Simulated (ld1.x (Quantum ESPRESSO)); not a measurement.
# Pseudopotential generation for Br: TM, PBE

Aim: build the potential from the settings below, then test how well it stands in for the atom: other configurations, scattering, ghost states and the plane-wave cutoff that it needs.

Method: ld1.x (Quantum ESPRESSO) 7.5, PBE, scalar-relativistic.

### 1 Settings

The settings as typed:

```json
{
 "element": "bromine (Br, Z = 35)",
 "type": "norm-conserving Troullier–Martins (Kleinman–Bylander form)",
 "frozen core": "[Ar]",
 "valence charge": "17",
 "reference configuration": "3d10 4s2 4p5",
 "partial waves": "4s (bound): rc 1.35 bohr; 4p (bound): rc 1.15 bohr; 3d (bound): rc 1.10 bohr",
 "local potential": "the d channel",
 "core correction": "not asked for"
}
```

The outer shells as boxes (Hund's rule for the drawing; the calculation is spin-unpolarised):

```
[Ar] core
3d [↑↓][↑↓][↑↓][↑↓][↑↓]
4s [↑↓]
4p [↑↓][↑↓][↑ ]
```

The nodes and maxima of the atom's own shells, from an earlier all-electron run, set the scale for the radii.

All-electron outer shells of the reference configuration (PBE, scalar-relativistic, ld1.x):

```csv
shell,level (eV),outermost node (bohr),outermost maximum (bohr)
3s,-238.08,0.23,0.48
3p,-173.49,0.21,0.48
3d,-66.72,–,0.43
4s,-20.13,0.67,1.41
4p,-7.86,0.70,1.66
```

### 2 The generation run

Input file Br.in:

```
 &input
   title='Br', zed=35., rel=1, dft='PBE', iswitch=3,
   config='[Ar] 3d10 4s2 4p5',
   nld=3, rlderiv=1.50, eminld=-7.0, emaxld=5.0, deld=0.02
 /
 &inputp
   pseudotype=2, tm=.true., lloc=2,
   nlcc=.false.,
   file_pseudopw='Br.UPF', file_wfcaegen='ae.wfc', file_wfcncgen='nc.wfc', file_beta='beta', file_chi='chi'
 /
3
4S  1  0   2.00   0.00  1.35  1.35  0.0
4P  2  1   5.00   0.00  1.15  1.15  0.0
3D  3  2  10.00   0.00  1.10  1.10  0.0
 &test
   configts(1)='3d10 4s2 4p5'
 /
```

On the command line:

```console
ld1.x < Br.in > Br.out
```

The output, Br.out (without the banner and most projector matrices):

```text
     Program LD1 v.7.5
     --------------------------- All-electron run ----------------------------

     Br
     scalar relativistic calculation

     atomic number is 35.00
     dft =PBE   lsd =0 sic =0 latt =0  beta=0.20 tr2=1.0E-14
     Exchange-correlation= PBE
                           (   1   4   3   4   0   0   0)
     mesh =1213 r(mesh) =  98.95369 a.u. xmin = -7.00 dx = 0.01250
     1 Ry =  13.60569312 eV, c = 137.03599908

     n l     nl                  e(Ry)          e(Ha)          e(eV)
     1 0     1S 1( 2.00)      -978.8645      -489.4322    -13318.1300
     2 0     2S 1( 2.00)      -127.3806       -63.6903     -1733.1013
     2 1     2P 1( 6.00)      -112.3470       -56.1735     -1528.5587
     3 0     3S 1( 2.00)       -17.4982        -8.7491      -238.0753
     3 1     3P 1( 6.00)       -12.7514        -6.3757      -173.4923
     3 2     3D 1(10.00)        -4.9037        -2.4519       -66.7184
     4 0     4S 1( 2.00)        -1.4798        -0.7399       -20.1342
     4 1     4P 1( 5.00)        -0.5777        -0.2888        -7.8596

     final scf error:  9.2E-15 reached in  38 iterations

     Etot =   -5212.829535 Ry,   -2606.414768 Ha,  -70924.158959 eV

     Ekin =    5325.613312 Ry,    2662.806656 Ha,   72458.660419 eV
     Encl =  -12569.667307 Ry,   -6284.833654 Ha, -171019.036043 eV
     Eh   =    2215.406330 Ry,    1107.703165 Ha,   30142.138670 eV
     Exc  =    -184.181870 Ry,     -92.090935 Ha,   -2505.922004 eV

     normalization and overlap integrals

     s(1S/1S) =  1.000000  <r> =   0.0427  <r2> =    0.0025  r(max) =   0.0279
     s(2S/2S) =  1.000000  <r> =   0.1895  <r2> =    0.0424  r(max) =   0.1584
     s(2P/2P) =  1.000000  <r> =   0.1654  <r2> =    0.0335  r(max) =   0.1280
     s(3S/3S) =  1.000000  <r> =   0.5514  <r2> =    0.3498  r(max) =   0.4817
     s(3P/3P) =  1.000000  <r> =   0.5641  <r2> =    0.3728  r(max) =   0.4817
     s(3D/3D) =  1.000000  <r> =   0.5904  <r2> =    0.4326  r(max) =   0.4305
     s(4S/4S) =  1.000000  <r> =   1.6749  <r2> =    3.2214  r(max) =   1.4115
     s(4P/4P) =  1.000000  <r> =   2.1055  <r2> =    5.2358  r(max) =   1.6606

     ------------------------ End of All-electron run ------------------------

     --------------------- Generating NC pseudopotential ---------------------

      Generating local pot.: lloc=2, matching radius rcloc =   1.1000

      Wfc   4S  rcut= 1.343  Using Troullier-Martins method

      Wfc   4P  rcut= 1.156  Using Troullier-Martins method

     ------------------- End of pseudopotential generation -------------------

     [... the all-electron block is printed once more ...]


     Computing logarithmic derivative in   1.49320
     Computing logarithmic derivative in   1.49320
     Computing the partial wave expansion
     R is outside the sphere for l=    0 j= 0.00
     R is outside the sphere for l=    1 j= 0.00
       no projector for channel:   2

     ---------------------- Testing the pseudopotential ----------------------

     Br
     scalar relativistic calculation

     atomic number is 35.00   valence charge is 17.00
     dft =PBE   lsd =0 sic =0 latt =0  beta=0.20 tr2=1.0E-14
     mesh =1213 r(mesh) =  98.95369 xmin = -7.00 dx = 0.01250

     n l     nl             e AE (Ry)        e PS (Ry)    De AE-PS (Ry)
     3 2     3D   1(10.00)       -4.90371       -4.90373        0.00002
     1 0     4S   1( 2.00)       -1.47984       -1.47985        0.00001
     2 1     4P   1( 5.00)       -0.57767       -0.57764       -0.00003

     eps = 9.9E-15  iter = 48

     Etot =   -5212.829535 Ry,   -2606.414768 Ha,  -70924.158959 eV
     Etotps =  -295.869937 Ry,    -147.934968 Ha,   -4025.515564 eV

     Ekin =     323.431435 Ry,     161.715718 Ha,    4400.508852 eV
     Encl =    -847.762696 Ry,    -423.881348 Ha,  -11534.399079 eV
     Ehrt =     250.062473 Ry,     125.031236 Ha,    3402.273264 eV
     Ecxc =     -30.389095 Ry,     -15.194547 Ha,    -413.464700 eV
     Epseu=       8.787946 Ry,       4.393973 Ha,     119.566098 eV

     ---------------------- End of pseudopotential test ----------------------
```

Wall time 3.6 s (1 thread of Neoverse-V1, shared host). (Generation and the later configuration tests together.)

All-electron and pseudo partial waves u(r) = r·R(r), from the program's wave files:

```
r (bohr)    4p AE   4p PS
   0.068   0.1809  0.0114
   0.135   0.1690  0.0424
   0.202  -0.0034  0.0862
   0.270  -0.1843  0.1340
   0.338  -0.2995  0.1757
   0.405  -0.3376  0.2052
   0.473  -0.3131  0.2224
   0.540  -0.2458  0.2303
   0.608  -0.1513  0.2350
   0.675  -0.0458  0.2422
   0.742   0.0630  0.2570
   0.810   0.1702  0.2837
   0.878   0.2704  0.3249
   0.945   0.3599  0.3794
   1.013   0.4403  0.4443
   1.080   0.5091  0.5094
   1.148   0.5686  0.5686
   1.215   0.6176  0.6176
   1.283   0.6580  0.6580
   1.350   0.6895  0.6895
   1.418   0.7138  0.7138
   1.485   0.7309  0.7309
   1.553   0.7420  0.7420
   1.620   0.7477  0.7477
   1.688   0.7486  0.7486
   1.755   0.7456  0.7456
```

### 3 Transferability test

Input file Br.test.in:

```
 &input
   title='Br', zed=35., rel=1, dft='PBE', iswitch=2,
   config='[Ar] 3d10 4s2 4p5'
 /
 &test
   file_pseudo='Br.UPF', nconf=8,
   configts(1)='3d10 4s2 4p5',
   configts(2)='3d10 4s2 4p4',
   configts(3)='3d10 4s2 4p3',
   configts(4)='3d10 4s2 4p2',
   configts(5)='3d10 4s2 4p1',
   configts(6)='3d10 4s2 4p4.5',
   configts(7)='3d10 4s1 4p6',
   configts(8)='3d9 4s2 4p5'
 /
```

On the command line:

```console
ld1.x < Br.test.in > Br.test.out
```

Br.test.out, the pseudopotential blocks:

```text
     ---------------------- Testing the pseudopotential ----------------------

     Br
     scalar relativistic calculation

     atomic number is 35.00   valence charge is 17.00
     dft =PBE   lsd =0 sic =0 latt =0  beta=0.20 tr2=1.0E-14
     mesh =1213 r(mesh) =  98.95369 xmin = -7.00 dx = 0.01250

     n l     nl             e AE (Ry)        e PS (Ry)    De AE-PS (Ry)
     3 2     3D   1(10.00)       -4.90371       -4.90373        0.00002
     1 0     4S   1( 2.00)       -1.47984       -1.47985        0.00001
     2 1     4P   1( 5.00)       -0.57767       -0.57764       -0.00003

     eps = 8.8E-15  iter = 52

     Etot =   -5212.829535 Ry,   -2606.414768 Ha,  -70924.158959 eV
     Etotps =  -295.869937 Ry,    -147.934968 Ha,   -4025.515564 eV

     Ekin =     323.431435 Ry,     161.715718 Ha,    4400.508857 eV
     Encl =    -847.762696 Ry,    -423.881348 Ha,  -11534.399082 eV
     Ehrt =     250.062473 Ry,     125.031236 Ha,    3402.273264 eV
     Ecxc =     -30.389095 Ry,     -15.194547 Ha,    -413.464700 eV
     Epseu=       8.787946 Ry,       4.393973 Ha,     119.566098 eV

     ---------------------- End of pseudopotential test ----------------------

     ---------------------- Testing the pseudopotential ----------------------

     Br
     scalar relativistic calculation

     atomic number is 35.00   valence charge is 17.00
     dft =PBE   lsd =0 sic =0 latt =0  beta=0.20 tr2=1.0E-14
     mesh =1213 r(mesh) =  98.95369 xmin = -7.00 dx = 0.01250

     n l     nl             e AE (Ry)        e PS (Ry)    De AE-PS (Ry)
     3 2     3D   1(10.00)       -5.72681       -5.72706        0.00025
     1 0     4S   1( 2.00)       -2.23398       -2.23397       -0.00002
     2 1     4P   1( 4.00)       -1.28406       -1.28403       -0.00003

     eps = 5.7E-15  iter = 50

     Etot =   -5211.906836 Ry,   -2605.953418 Ha,  -70911.604995 eV
     Etotps =  -294.947094 Ry,    -147.473547 Ha,   -4012.959655 eV
     dEtot_ae =       0.922699 Ry
     dEtot_ps =       0.922842 Ry,   Delta E=      -0.000143 Ry

     Ekin =     322.971121 Ry,     161.485560 Ha,    4394.245955 eV
     Encl =    -833.625980 Ry,    -416.812990 Ha,  -11342.059264 eV
     Ehrt =     236.949018 Ry,     118.474509 Ha,    3223.855619 eV
     Ecxc =     -29.737582 Ry,     -14.868791 Ha,    -404.600415 eV
     Epseu=       8.496329 Ry,       4.248165 Ha,     115.598450 eV

     ---------------------- End of pseudopotential test ----------------------

     ---------------------- Testing the pseudopotential ----------------------

     Br
     scalar relativistic calculation

     atomic number is 35.00   valence charge is 17.00
     dft =PBE   lsd =0 sic =0 latt =0  beta=0.20 tr2=1.0E-14
     mesh =1213 r(mesh) =  98.95369 xmin = -7.00 dx = 0.01250

     n l     nl             e AE (Ry)        e PS (Ry)    De AE-PS (Ry)
     3 2     3D   1(10.00)       -6.67274       -6.67168       -0.00106
     1 0     4S   1( 2.00)       -3.07502       -3.07475       -0.00028
     2 1     4P   1( 3.00)       -2.07453       -2.07424       -0.00029

     eps = 1.9E-15  iter = 32

     Etot =   -5210.233974 Ry,   -2605.116987 Ha,  -70888.844544 eV
     Etotps =  -293.274067 Ry,    -146.637034 Ha,   -3990.196958 eV
     dEtot_ae =       2.595562 Ry
     dEtot_ps =       2.595870 Ry,   Delta E=      -0.000308 Ry

     Ekin =     322.320426 Ry,     161.160213 Ha,    4385.392802 eV
     Encl =    -817.393546 Ry,    -408.696773 Ha,  -11121.205749 eV
     Ehrt =     222.830925 Ry,     111.415462 Ha,    3031.769181 eV
     Ecxc =     -28.994430 Ry,     -14.497215 Ha,    -394.489315 eV
     Epseu=       7.962558 Ry,       3.981279 Ha,     108.336123 eV

     ---------------------- End of pseudopotential test ----------------------

     ---------------------- Testing the pseudopotential ----------------------

     Br
     scalar relativistic calculation

     atomic number is 35.00   valence charge is 17.00
     dft =PBE   lsd =0 sic =0 latt =0  beta=0.20 tr2=1.0E-14
     mesh =1213 r(mesh) =  98.95369 xmin = -7.00 dx = 0.01250

     n l     nl             e AE (Ry)        e PS (Ry)    De AE-PS (Ry)
     3 2     3D   1(10.00)       -7.72172       -7.71658       -0.00515  !
     1 0     4S   1( 2.00)       -3.98388       -3.98269       -0.00119
     2 1     4P   1( 2.00)       -2.93163       -2.93026       -0.00137

     eps = 2.5E-15  iter = 44

     Etot =   -5207.736308 Ry,   -2603.868154 Ha,  -70854.862071 eV
     Etotps =  -290.776705 Ry,    -145.388352 Ha,   -3956.218614 eV
     dEtot_ae =       5.093227 Ry
     dEtot_ps =       5.093232 Ry,   Delta E=      -0.000005 Ry

     Ekin =     321.514355 Ry,     160.757177 Ha,    4374.425644 eV
     Encl =    -799.447614 Ry,    -399.723807 Ha,  -10877.038904 eV
     Ehrt =     208.180831 Ry,     104.090415 Ha,    2832.444497 eV
     Ecxc =     -28.194511 Ry,     -14.097256 Ha,    -383.605867 eV
     Epseu=       7.170235 Ry,       3.585117 Ha,      97.556016 eV

     ---------------------- End of pseudopotential test ----------------------

     ---------------------- Testing the pseudopotential ----------------------

     Br
     scalar relativistic calculation

     atomic number is 35.00   valence charge is 17.00
     dft =PBE   lsd =0 sic =0 latt =0  beta=0.20 tr2=1.0E-14
     mesh =1213 r(mesh) =  98.95369 xmin = -7.00 dx = 0.01250

     n l     nl             e AE (Ry)        e PS (Ry)    De AE-PS (Ry)
     3 2     3D   1(10.00)       -8.86124       -8.84772       -0.01352  !
     1 0     4S   1( 2.00)       -4.94764       -4.94402       -0.00361
     2 1     4P   1( 1.00)       -3.84312       -3.83871       -0.00441

     eps = 9.9E-15  iter = 41

     Etot =   -5204.353576 Ry,   -2602.176788 Ha,  -70808.837653 eV
     Etotps =  -287.396062 Ry,    -143.698031 Ha,   -3910.222630 eV
     dEtot_ae =       8.475960 Ry
     dEtot_ps =       8.473874 Ry,   Delta E=       0.002085 Ry

     Ekin =     320.587183 Ry,     160.293592 Ha,    4361.810836 eV
     Encl =    -780.055639 Ry,    -390.027820 Ha,  -10613.197645 eV
     Ehrt =     193.327461 Ry,      96.663730 Ha,    2630.354101 eV
     Ecxc =     -27.367733 Ry,     -13.683867 Ha,    -372.356981 eV
     Epseu=       6.112666 Ry,       3.056333 Ha,      83.167060 eV

     ---------------------- End of pseudopotential test ----------------------

     ---------------------- Testing the pseudopotential ----------------------

     Br
     scalar relativistic calculation

     atomic number is 35.00   valence charge is 17.00
     dft =PBE   lsd =0 sic =0 latt =0  beta=0.20 tr2=1.0E-14
     mesh =1213 r(mesh) =  98.95369 xmin = -7.00 dx = 0.01250

     n l     nl             e AE (Ry)        e PS (Ry)    De AE-PS (Ry)
     3 2     3D   1(10.00)       -5.29816       -5.29843        0.00026
     1 0     4S   1( 2.00)       -1.84438       -1.84440        0.00001
     2 1     4P   1( 4.50)       -0.91887       -0.91885       -0.00002

     eps = 3.0E-15  iter = 50

     Etot =   -5212.456550 Ry,   -2606.228275 Ha,  -70919.084238 eV
     Etotps =  -295.496895 Ry,    -147.748448 Ha,   -4020.440073 eV
     dEtot_ae =       0.372985 Ry
     dEtot_ps =       0.373042 Ry,   Delta E=      -0.000057 Ry

     Ekin =     323.227504 Ry,     161.613752 Ha,    4397.734230 eV
     Encl =    -840.988515 Ry,    -420.494258 Ha,  -11442.231658 eV
     Ehrt =     243.670692 Ry,     121.835346 Ha,    3315.308661 eV
     Ecxc =     -30.077454 Ry,     -15.038727 Ha,    -409.224608 eV
     Epseu=       8.670878 Ry,       4.335439 Ha,     117.973303 eV

     ---------------------- End of pseudopotential test ----------------------

     ---------------------- Testing the pseudopotential ----------------------

     Br
     scalar relativistic calculation

     atomic number is 35.00   valence charge is 17.00
     dft =PBE   lsd =0 sic =0 latt =0  beta=0.20 tr2=1.0E-14
     mesh =1213 r(mesh) =  98.95369 xmin = -7.00 dx = 0.01250

     n l     nl             e AE (Ry)        e PS (Ry)    De AE-PS (Ry)
     3 2     3D   1(10.00)       -5.01740       -5.01032       -0.00708  !
     1 0     4S   1( 1.00)       -1.53798       -1.53781       -0.00017
     2 1     4P   1( 6.00)       -0.62168       -0.62164       -0.00004

     eps = 7.4E-15  iter = 62

     Etot =   -5211.920279 Ry,   -2605.960139 Ha,  -70911.787892 eV
     Etotps =  -294.960669 Ry,    -147.480335 Ha,   -4013.144346 eV
     dEtot_ae =       0.909257 Ry
     dEtot_ps =       0.909268 Ry,   Delta E=      -0.000011 Ry

     Ekin =     324.469409 Ry,     162.234705 Ha,    4414.631212 eV
     Encl =    -846.407016 Ry,    -423.203508 Ha,  -11515.954121 eV
     Ehrt =     248.640241 Ry,     124.320121 Ha,    3382.922819 eV
     Ecxc =     -30.312849 Ry,     -15.156425 Ha,    -412.427323 eV
     Epseu=       8.649546 Ry,       4.324773 Ha,     117.683067 eV

     ---------------------- End of pseudopotential test ----------------------

     ---------------------- Testing the pseudopotential ----------------------

     Br
     scalar relativistic calculation

     atomic number is 35.00   valence charge is 17.00
     dft =PBE   lsd =0 sic =0 latt =0  beta=0.20 tr2=1.0E-14
     mesh =1213 r(mesh) =  98.95369 xmin = -7.00 dx = 0.01250

     n l     nl             e AE (Ry)        e PS (Ry)    De AE-PS (Ry)
     3 2     3D   1( 9.00)       -6.67139       -6.74529        0.07390  !
     1 0     4S   1( 2.00)       -2.43448       -2.42910       -0.00538  !
     2 1     4P   1( 5.00)       -1.41941       -1.41734       -0.00207

     eps = 3.8E-15  iter = 63

     Etot =   -5207.064048 Ry,   -2603.532024 Ha,  -70845.715513 eV
     Etotps =  -290.064914 Ry,    -145.032457 Ha,   -3946.534200 eV
     dEtot_ae =       5.765487 Ry
     dEtot_ps =       5.805023 Ry,   Delta E=      -0.039536 Ry

     Ekin =     303.530122 Ry,     151.765061 Ha,    4129.737691 eV
     Encl =    -802.078367 Ry,    -401.039184 Ha,  -10912.832129 eV
     Ehrt =     225.879660 Ry,     112.939830 Ha,    3073.249336 eV
     Ecxc =     -28.388918 Ry,     -14.194459 Ha,    -386.250909 eV
     Epseu=      10.992590 Ry,       5.496295 Ha,     149.561810 eV

     ---------------------- End of pseudopotential test ----------------------
```

Energies count from the reference configuration 3d10 4s2 4p5; the error is all-electron less pseudo. The frozen-core shift comes from a second all-electron run, not shown, with the core orbitals held at their reference shape; it is that run's ΔE less the relaxed one.

| valence configuration | charge | ΔE all-electron (eV) | error AE − PS (meV) | frozen-core shift (meV) |
| --- | --- | --- | --- | --- |
| 3d10 4s2 4p4 | +1 | 12.554 | -1.9 | +1.4 |
| 3d10 4s2 4p3 | +2 | 35.314 | -4.2 | +4.7 |
| 3d10 4s2 4p2 | +3 | 69.297 | -0.1 | +12 |
| 3d10 4s2 4p1 | +4 | 115.321 | +28 | +26 |
| 3d10 4s2 4p4.5 | +0.5 | 5.075 | -0.8 | +0.5 |
| 3d10 4s1 4p6 | 0 | 12.371 | -0.1 | +0.6 |
| 3d9 4s2 4p5 | +1 | 78.443 | -538 | +464 |

### 4 Scattering by logarithmic derivatives

Taken from the files of the generation run. The phase is arctan(r·u′/u) with u = r·R, unwrapped, with energies in Ry. A pole is an energy at which the radial function vanishes at the test radius. The pseudo phase is shifted by a multiple of π to meet the all-electron one at the reference energy. Levels narrower than the energy grid can be missing from the poles. The last column is the largest difference on the grid between −1 and +1 Ry.

| channel | radius (bohr) | reference (Ry) | poles AE | poles PS | window around the reference with phases within 0.05 rad (Ry) | largest difference near zero (rad) |
| --- | --- | --- | --- | --- | --- | --- |
| s | 1.49 | -1.48 | none | 3.98 | below 3.7 | 0.017 |
| p | 1.49 | -0.58 | none | none | above -7.0 | 0.002 |
| d | 1.49 | -4.90 | -4.68 | -4.67 | below 0.3 | 0.070 |

Phases (rad) along the scan:

```csv
E (Ry),d AE,d PS,s AE,s PS
-7.00,1.280,1.282,1.226,1.219
-6.48,1.250,1.254,1.201,1.194
-5.96,1.195,1.200,1.172,1.165
-5.44,1.012,1.019,1.135,1.128
-4.92,-1.220,-1.220,1.089,1.081
-4.40,-1.687,-1.684,1.029,1.021
-3.88,-1.771,-1.766,0.948,0.940
-3.36,-1.814,-1.807,0.834,0.827
-2.84,-1.846,-1.838,0.667,0.660
-2.32,-1.876,-1.865,0.417,0.412
-1.80,-1.906,-1.891,0.061,0.061
-1.28,-1.940,-1.920,-0.349,-0.349
-0.76,-1.978,-1.952,-0.701,-0.704
-0.24,-2.025,-1.990,-0.948,-0.957
0.28,-2.083,-2.034,-1.114,-1.127
0.80,-2.160,-2.090,-1.227,-1.244
1.32,-2.264,-2.161,-1.308,-1.329
1.84,-2.412,-2.255,-1.369,-1.395
2.36,-2.629,-2.382,-1.417,-1.447
2.88,-2.940,-2.561,-1.454,-1.491
3.40,-3.324,-2.808,-1.486,-1.530
3.92,-3.692,-3.125,-1.512,-1.567
4.44,-3.972,-3.467,-1.536,-1.603
4.96,-4.164,-3.765,-1.556,-1.642
```

### 5 Plane-wave convergence, by spherical Bessel functions

A separate test, outside the generator: the pseudo-atom's Hamiltonian at the reference potential is diagonalised in spherical Bessel functions j_l(qr) that vanish at 20 bohr, with q² up to the cutoff.

All-electron valence levels (Ry): 4s -1.4798, 4p -0.5777, 3d -4.9037. The lowest levels of each channel (Ry) by cutoff; the last column sums, over occupied levels, occupation times the distance from the level at 400 Ry. A positive value at high cutoff is not a bound level.

| cutoff (Ry) | s #1 | s #2 | p #1 | p #2 | d #1 | f #1 | Σ f·Δε (mRy) |
| --- | --- | --- | --- | --- | --- | --- | --- |
| 8 | -1.5300 | -0.0687 | -0.5598 | 0.0317 | 0.0697 | 0.1178 | 49921.7 |
| 15 | -1.9115 | -1.3582 | -0.5725 | 0.0314 | 0.0682 | 0.1178 | 49986.1 |
| 25 | -10.2223 | -1.4647 | -0.6088 | 0.0306 | 0.0636 | 0.1178 | 49857.2 |
| 40 | -22.0867 | -1.4743 | -0.6380 | 0.0300 | -0.0377 | 0.1178 | 48970.9 |
| 55 | -28.4421 | -1.4791 | -0.6950 | 0.0285 | -0.5119 | 0.1178 | 44505.0 |
| 90 | -34.0545 | -1.4797 | -5.2812 | -0.5750 | -2.8293 | 0.1178 | 20755.7 |
| 120 | -35.2420 | -1.4798 | -6.9735 | -0.5770 | -4.1541 | 0.1178 | 7497.1 |
| 180 | -35.5327 | -1.4799 | -7.6008 | -0.5771 | -4.8654 | 0.1178 | 383.9 |
| 260 | -35.5378 | -1.4799 | -7.6525 | -0.5775 | -4.9028 | 0.1178 | 8.2 |
| 400 | -35.5410 | -1.4799 | -7.6589 | -0.5776 | -4.9035 | 0.1178 | 0.0 |

The sum stays within 10 mRy from 260 Ry and within 1 mRy only somewhere over 300 Ry. The sum leaves out empty levels, which can need more. Ghost test: ghost states, bound below the all-electron valence or empty levels of the same l: s at -483.6 eV, p at -104.2 eV.

### 6 Results

| quantity | value |
| --- | --- |
| cutoffs for 10 and 1 mRy, occupied levels | 260 Ry and over 300 Ry |
| bound ghosts | s at -483.56 eV, p at -104.21 eV |
| largest test error (AE − PS) | -538 meV, for 3d9 4s2 4p5 |
| largest phase difference near zero energy, channels read | 0.070 rad |

It has a bound ghost (s, p), a state that the atom doesn't have, and that rules the file out. The worst unpolarised test, 3d9 4s2 4p5, is off by 538 meV on 78.4 eV; by total energies transferability rates as poor. That test lies far up in energy; among those under 40 eV, nearer to bonding, the largest error is 4.2 meV. Freezing the core accounts for most of it. By its cutoff, 260 Ry for the looser tolerance, it is very hard. The tighter tolerance needs over 300 Ry, and converged work needs a cutoff nearer that. The slowest occupied level is 3d: taken alone it needs 260 Ry to come within 1 mRy, against 100 Ry for 4p. Near zero energy the largest phase difference among the channels read is 0.07 rad, in the d channel.
